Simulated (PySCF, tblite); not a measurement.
**C5H14BNS: geometry, infrared bands and NMR shifts**

Aim: predict the infrared bands and NMR shifts of C5H14BNS (`C[NH2+][BH2-][C@H]1C[C@@H](S)C1`).

Programs: tblite 0.8.0 and PySCF 2.14.0, with density-fitted response routines of our own. Each step states its level of theory. These are calculated values for one molecule in the gas phase, unless marked as measured. Atoms are numbered from 0 throughout.

**1. The starting structure**

22 atoms, charge 0, multiplicity 1; geometry from: force field or distance geometry start.

Bonds of the start (Å): C0–N1 1.44, N1–B2 1.56, B2–C3 1.58, C3–C4 1.53, C4–C5 1.52, C5–S6 1.80, C5–C7 1.51, C7–C3 1.52, C0–H8 1.12, C0–H9 1.11, C0–H10 1.12, N1–H11 1.05, N1–H12 1.02, B2–H13 1.18, B2–H14 1.19, C3–H15 1.08, C4–H16 1.10, C4–H17 1.10, C5–H18 1.10, S6–H19 1.42, C7–H20 1.11, C7–H21 1.10.

**2. Optimising the geometry with GFN2-xTB**

What the job is given:

```
{"job": {"kind": "relax", "xc": "GFN2-xTB", "basis": "xTB"}, "charge": 0, "multiplicity": 1}
C     -3.122400     0.463000     0.489100
N     -1.842600     0.544300    -0.164300
B     -0.996800    -0.739500     0.078600
C      0.379900    -0.464800    -0.641900
C      1.002000     0.785900    -0.030000
C      2.331800     0.093000    -0.292000
S      3.640700     0.457200     0.885900
C      1.583700    -1.202600    -0.067800
H     -3.870100     0.840000    -0.252600
H     -3.095600     1.144700     1.361700
H     -3.372000    -0.588200     0.768000
H     -1.285100     1.343600     0.227100
H     -1.913100     0.672500    -1.172200
H     -0.920000    -0.980900     1.227800
H     -1.586000    -1.597800    -0.492400
H      0.383900    -0.496000    -1.722600
H      0.915700     1.674300    -0.681200
H      0.764300     0.942700     1.037100
H      2.678500     0.204800    -1.327400
H      4.860400     0.424800     0.165100
H      1.965400    -1.967300    -0.770200
H      1.486900    -1.534200     0.972700
```

On the command line:

```console
$ OMP_NUM_THREADS=1 python probes_run.py task.json out
```

This one command runs all jobs of the session in turn.

The program printed:

```text
step      E/eV     max force
  0    -685.34499    2.560
  1    -685.70357    1.203
  2    -685.90250    0.980
  3    -686.05154    0.929
  4    -686.11318    0.560
  5    -686.14638    0.559
  6    -686.16905    0.481
  7    -686.19633    0.419
  8    -686.21584    0.326
  9    -686.22842    0.195
 10    -686.23507    0.176
 11    -686.24167    0.224
 12    -686.24957    0.199
 13    -686.25637    0.171
 14    -686.26155    0.144
 15    -686.26614    0.165
 16    -686.27067    0.162
 17    -686.27489    0.139
 18    -686.27875    0.129
 19    -686.28251    0.157
 20    -686.28651    0.185
 21    -686.29035    0.143
 22    -686.29305    0.106
 23    -686.29480    0.091
 24    -686.29647    0.108
 25    -686.29858    0.143
 26    -686.30147    0.135
 27    -686.30547    0.130
 28    -686.31099    0.204
 29    -686.31790    0.276
 30    -686.32495    0.240
 31    -686.33109    0.182
 32    -686.33721    0.190
 33    -686.34487    0.276
 34    -686.35448    0.402
 35    -686.36335    0.375
 36    -686.36580    0.402
 37    -686.37585    0.135
 38    -686.37911    0.160
 39    -686.38592    0.191
 40    -686.39047    0.194
 41    -686.39795    0.242
 42    -686.40470    0.191
 43    -686.40941    0.117
 44    -686.41221    0.109
 45    -686.41408    0.104
 46    -686.41567    0.088
 47    -686.41691    0.066
 48    -686.41757    0.069
 49    -686.41818    0.056
 50    -686.41878    0.047
 51    -686.41928    0.043
 52    -686.41966    0.043
 53    -686.42000    0.040
 54    -686.42035    0.040
 55    -686.42071    0.045
 56    -686.42110    0.041
 57    -686.42159    0.057
 58    -686.42226    0.067
 59    -686.42307    0.065
 60    -686.42380    0.053
 61    -686.42431    0.053
 62    -686.42473    0.048
 63    -686.42516    0.046
 64    -686.42566    0.057
 65    -686.42625    0.069
 66    -686.42690    0.052
 67    -686.42758    0.083
 68    -686.42836    0.069
 69    -686.42916    0.072
 70    -686.43019    0.053
 71    -686.43098    0.054
 72    -686.43160    0.061
 73    -686.43207    0.045
 74    -686.43233    0.033
 75    -686.43256    0.032
 76    -686.43277    0.031
 77    -686.43301    0.029
 78    -686.43315    0.021
 79    -686.43323    0.018
 80    -686.43328    0.019
 81    -686.43334    0.016
 82    -686.43339    0.014
 83    -686.43345    0.013
 84    -686.43349    0.014
 85    -686.43353    0.014
 86    -686.43356    0.014
 87    -686.43360    0.015
 88    -686.43364    0.017
 89    -686.43368    0.014
 90    -686.43372    0.013
 91    -686.43375    0.013
 92    -686.43378    0.014
 93    -686.43381    0.016
 94    -686.43384    0.013
 95    -686.43387    0.013
 96    -686.43390    0.012
 97    -686.43393    0.012
 98    -686.43396    0.014
 99    -686.43401    0.015
100    -686.43407    0.016
101    -686.43413    0.018
102    -686.43419    0.019
103    -686.43423    0.018
104    -686.43428    0.014
105    -686.43434    0.014
106    -686.43438    0.011
107    -686.43440    0.010
108    -686.43442    0.010
109    -686.43443    0.008
```

Hardware: 1 thread of Intel Xeon at 2.50GHz, shared host.

Step by step: (not every step is listed)

```csv
step,energy from step 0 (eV),largest force (eV/Å)
0,0.0000,2.5596
1,-0.3586,1.2031
2,-0.5575,0.9803
3,-0.7065,0.9287
4,-0.7682,0.5603
5,-0.8014,0.5590
6,-0.8241,0.4810
7,-0.8513,0.4188
8,-0.8708,0.3265
17,-0.9299,0.1394
26,-0.9565,0.1350
35,-1.0184,0.3755
44,-1.0672,0.1089
53,-1.0750,0.0402
62,-1.0797,0.0480
71,-1.0860,0.0540
80,-1.0883,0.0186
89,-1.0887,0.0143
98,-1.0890,0.0139
104,-1.0893,0.0142
105,-1.0893,0.0143
106,-1.0894,0.0110
107,-1.0894,0.0103
108,-1.0894,0.0102
109,-1.0894,0.0079
```

Close pairs (by a distance rule), those that changed most:

```csv
bond,before (Å),after (Å),change (Å)
S6–H19,1.417,1.330,-0.087
N1–B2,1.556,1.643,+0.086
B2–C3,1.578,1.627,+0.049
C5–S6,1.798,1.834,+0.036
N1–H11,1.050,1.017,-0.034
C0–H10,1.116,1.088,-0.028
C0–H8,1.119,1.092,-0.027
C3–C4,1.525,1.549,+0.024
```

The end geometry stands in the next job.

**3. Harmonic vibrations with GFN2-xTB**

What the job is given:

```
{"job": {"kind": "ir", "xc": "GFN2-xTB", "basis": "xTB"}, "charge": 0, "multiplicity": 1}
C     -3.278854     0.406941     0.498870
N     -1.979879     0.472409    -0.163099
B     -0.932257    -0.728539     0.234526
C      0.413282    -0.370357    -0.606506
C      1.145868     0.958085    -0.293551
C      2.471156     0.203712    -0.366115
S      3.686768     0.607155     0.946489
C      1.715705    -1.118648    -0.244779
H     -3.933817     1.228115     0.200465
H     -3.127686     0.439020     1.575449
H     -3.753095    -0.540670     0.253173
H     -1.501156     1.338160     0.070588
H     -2.091156     0.435878    -1.172594
H     -0.776772    -0.651983     1.412251
H     -1.438641    -1.749328    -0.112581
H      0.254999    -0.441088    -1.688950
H      1.030431     1.789086    -0.991536
H      0.949972     1.306432     0.720582
H      2.981098     0.325698    -1.323506
H      4.425245    -0.485628     0.774052
H      2.037445    -1.922607    -0.905401
H      1.690935    -1.482457     0.780539
```

The program printed:

```text
mode    cm-1     km/mol
  1      40.0      4.95
  2      65.6     18.09
  3      83.6      1.55
  4     122.3     43.21
  5     137.3      4.06
  6     215.4      3.71
  7     248.4      3.46
  8     260.0      2.22
  9     317.8      2.12
 10     342.6      4.48
 11     390.1      4.41
 12     538.9      1.97
 13     652.2     13.24
 14     676.8     52.90
 15     732.0      6.65
 16     798.1      2.74
 17     835.5     23.10
 18     851.3     10.66
 19     870.7     10.21
 20     933.4     19.75
 21     996.1      0.83
 22    1008.3      7.14
 23    1019.5     17.03
 24    1026.0     14.78
 25    1058.1      2.08
 26    1062.0      6.18
 27    1092.2      9.76
 28    1101.0      0.77
 29    1113.7    205.87
 30    1133.9     10.07
 31    1143.5     26.24
 32    1213.8     91.97
 33    1216.0     32.05
 34    1226.5     14.07
 35    1244.6     63.38
 36    1248.9     10.24
 37    1254.6      4.08
 38    1259.4     22.14
 39    1267.1      1.58
 40    1296.2      4.13
 41    1410.5      2.17
 42    1466.5      5.22
 43    1471.1      0.39
 44    1482.2      2.11
 45    1484.4     17.39
 46    1512.2     33.29
 47    2440.5    124.68
 48    2456.7    264.16
 49    2468.4    160.36
 50    2903.8     89.06
 51    2940.5     16.87
 52    2961.5    100.60
 53    2987.2     54.80
 54    2988.0      0.45
 55    2991.0    100.95
 56    3014.2     32.22
 57    3048.6      7.18
 58    3053.4      9.84
 59    3367.6      1.98
 60    3378.2      4.39
```

Which atoms move in the most intense modes:

```csv
cm⁻¹,km/mol,atoms
1114,205.9,"H14 20 %, N1 15 %, H13 15 %, B2 11 %"
1214,92.0,"H11 18 %, H12 15 %, N1 13 %"
2440,124.7,H19 97 %
2457,264.2,"H14 67 %, H13 23 %"
2468,160.4,"H13 70 %, H14 26 %"
2904,89.1,H15 91 %
2962,100.6,H16 80 %
2991,101.0,"H20 50 %, H17 40 %"
```

**4. Shielding tensors: PBE0/pcSseg-1**

Settings changed since step 3:

```diff
@@ -1,2 +1,2 @@
-{"job": {"kind": "ir", "xc": "GFN2-xTB", "basis": "xTB"}, "charge": 0, "multiplicity": 1}
+{"job": {"kind": "nmr", "xc": "PBE0", "basis": "pcSseg-1"}, "charge": 0, "multiplicity": 1}
 C     -3.278854     0.406941     0.498870
```

With the program's defaults for keys left out, this is: GIAO PBE0/pcSseg-1 NMR shielding, non-relativistic, gas phase.

The program printed:

```text
coarse grid: 17888 points
cycle   1  E = -676.0712931594  dE =  8.405e-01  |g| = 4.874e-01  |ddm| = 4.029e+00
cycle   2  E = -676.0700032022  dE =  1.290e-03  |g| = 5.243e-01  |ddm| = 1.257e+00
cycle   3  E = -676.1454000469  dE = -7.540e-02  |g| = 7.978e-02  |ddm| = 6.928e-01
cycle   4  E = -676.1467960355  dE = -1.396e-03  |g| = 2.940e-02  |ddm| = 1.158e-01
cycle   5  E = -676.1469972755  dE = -2.012e-04  |g| = 7.230e-03  |ddm| = 3.640e-02
cycle   6  E = -676.1470084222  dE = -1.115e-05  |g| = 2.805e-03  |ddm| = 9.973e-03
cycle   7  E = -676.1470102808  dE = -1.859e-06  |g| = 4.889e-04  |ddm| = 2.997e-03
final grid: 165200 points
cycle   8  E = -676.1947467983  dE = -6.592e-05  |g| = 1.097e-02  |ddm| = 3.981e-02
cycle   9  E = -676.1947250616  dE =  2.174e-05  |g| = 1.438e-02  |ddm| = 2.557e-02
cycle  10  E = -676.1947774951  dE = -5.243e-05  |g| = 1.245e-03  |ddm| = 1.550e-02
cycle  11  E = -676.1947778821  dE = -3.870e-07  |g| = 2.541e-04  |ddm| = 1.488e-03
cycle  12  E = -676.1947778965  dE = -1.442e-08  |g| = 8.402e-05  |ddm| = 2.814e-04
cycle  13  E = -676.1947778980  dE = -1.463e-09  |g| = 2.544e-05  |ddm| = 7.810e-05
cycle  14  E = -676.1947778981  dE = -1.355e-10  |g| = 4.327e-06  |ddm| = 2.385e-05
converged SCF energy = -676.1947778981

GIAO shielding tensors (ppm)
atom      isotropic    diamagn.    paramagn.     s11        s22        s33       span
  0 C      153.050     239.874     -86.824    131.765    138.379    189.007     57.243
  1 N      216.107     322.007    -105.900    204.090    216.684    227.548     23.459
  2 B      112.716     189.960     -77.244     97.950    108.997    131.201     33.250
  3 C      161.882     249.560     -87.678    149.322    165.166    171.159     21.837
  4 C      152.212     249.562     -97.350    131.061    151.857    173.717     42.656
  5 C      148.852     254.765    -105.913    124.671    155.274    166.611     41.940
  6 S      541.590    1054.518    -512.929    348.212    473.095    803.462    455.251
  7 C      145.793     249.711    -103.917    122.791    138.372    176.217     53.426
  8 H       29.120      24.880       4.240     24.010     26.630     36.721     12.711
  9 H       28.963      27.059       1.904     24.644     27.609     34.635      9.991
 10 H       28.945      26.348       2.597     24.696     27.161     34.978     10.283
 11 H       29.009      35.009      -6.000     21.400     28.870     36.757     15.357
 12 H       29.460      33.453      -3.993     21.806     28.595     37.978     16.172
 13 H       29.824      33.011      -3.187     26.410     30.393     32.670      6.260
 14 H       29.618      32.919      -3.300     26.496     30.829     31.529      5.033
 15 H       30.394      34.980      -4.587     27.245     29.955     33.981      6.737
 16 H       29.677      32.671      -2.994     25.996     28.328     34.707      8.711
 17 H       30.273      32.327      -2.054     26.677     31.491     32.650      5.973
 18 H       27.755      32.207      -4.452     22.107     29.230     31.929      9.822
 19 H       29.964      29.451       0.514     23.052     27.530     39.311     16.259
 20 H       29.375      32.216      -2.841     26.106     27.343     34.675      8.569
 21 H       29.762      32.136      -2.375     26.739     30.077     32.469      5.729
```

Run time: 2.1 min. Hardware: 1 thread of Intel Xeon at 2.50GHz, shared host; peak memory 1.1 GiB.

The references, computed at this level on geometries of the same kind, shield at (ppm): 1H TMS 31.72, 13C TMS 186.9, 15N NH3 267.7, 11B BF3·OEt2 100.1, 33S CS2 504. Their shielding less the atom's gives the shift. The references are single molecules in the gas phase, so shifts against H2O, NH3, PH3, H3PO4 or CFCl3 are not on the usual liquid scales and can be off by tens of ppm. Atoms listed in one row are averaged.

```csv
atoms,environment,σ (ppm),δ (ppm),δ scaled to CDCl3
C5,sp3 CH bonded to S,148.9,38.1,30.8
"C4, C7",sp3 CH2 in a ring,149.0,37.9,35.1
C0,methyl carbon bonded to N,153.1,33.9,31.1
C3,sp3 CH bonded to B,161.9,25.0,22.5
H18,hydrogen on an sp3 CH bonded to S,27.75,3.96,3.84
"H8, H9, H10",hydrogen on a methyl carbon bonded to N,29.01,2.71,2.66
"H11, H12",hydrogen on a donor nitrogen of a Lewis adduct,29.23,2.48,–
"H16, H20",hydrogen on an sp3 CH2 in a ring,29.53,2.19,2.17
"H13, H14","hydrogen on a boron bonded to C, N",29.72,2.00,–
H19,hydrogen on a thiol sulfur,29.96,1.75,–
"H17, H21",hydrogen on an sp3 CH2 in a ring,30.02,1.70,1.71
H15,hydrogen on an sp3 CH bonded to B,30.39,1.32,1.35
N1,donor nitrogen of a Lewis adduct,216.1,51.6,–
B2,"boron bonded to C, N, 2 H",112.7,-12.6,–
S6,thiol sulfur,542,-38,–
```

The scaled column applies a straight-line fit of computed shieldings to shifts measured in CDCl3, with any fitted terms for Cl, Br or S neighbours (root-mean-square error 0.16 ppm for H, 1.9 ppm for C).

Charges from the same density, by scheme (e):

```csv
atoms,Mulliken,IAO,Hirshfeld,ESP fit
C0,-0.12,-0.31,-0.04,-0.17
N1,-0.43,-0.27,-0.04,0.00
B2,0.11,-0.23,-0.04,-0.03
C3,-0.49,-0.22,-0.10,-0.21
"C4, C7",-0.09,-0.27,-0.08,0.10
C5,-0.40,-0.17,-0.03,-0.21
S6,-0.11,-0.11,-0.09,-0.38
```

Mayer bond orders: C0–N1 0.95, N1–B2 0.57, B2–C3 0.85, C3–C4 1.01, C4–C5 0.99, C5–S6 1.04, C5–C7 0.96, C7–C3 1.03.

Ring of atoms C3, C4, C5, C7: NICS(0) -0.3, NICS(1) -0.6, NICS(1)zz 5.0 ppm (means of both faces).

**5. Summary of results**

| quantity | value |
| --- | --- |
| strongest single infrared mode (GFN2-xTB) | 2457 cm⁻¹, 264 km/mol |
| zero-point energy (GFN2-xTB) | 117.1 kcal/mol |
| 13C shifts against TMS (PBE0/pcSseg-1, means over atoms taken as alike) | 38.1, 37.9, 33.9, 25.0 ppm |
| 1H shifts against TMS (PBE0/pcSseg-1, means over atoms taken as alike) | 3.96, 2.71, 2.48, 2.19, 2.00, 1.75, 1.70, 1.32 ppm |
| 15N shifts against NH3 (PBE0/pcSseg-1) | 51.6 ppm |
| 11B shifts against BF3·OEt2 (PBE0/pcSseg-1) | -12.6 ppm |
| 33S shifts against CS2 (PBE0/pcSseg-1) | -38 ppm |

Relaxing lowered the energy by 1.089 eV in 109 steps; the close pair that moved most is S6–H19, from 1.417 to 1.330 Å. No mode is imaginary among the 60: a minimum at this level. The strongest single mode, at 2457 cm⁻¹, moves mainly H14. Unscaled tight-binding wavenumbers are off by several per cent, some by more. Its intensities can rank the bands wrongly. At PBE0/pcSseg-1: The widest tensor belongs to S6: span 455 ppm, with a paramagnetic part of -513 ppm.
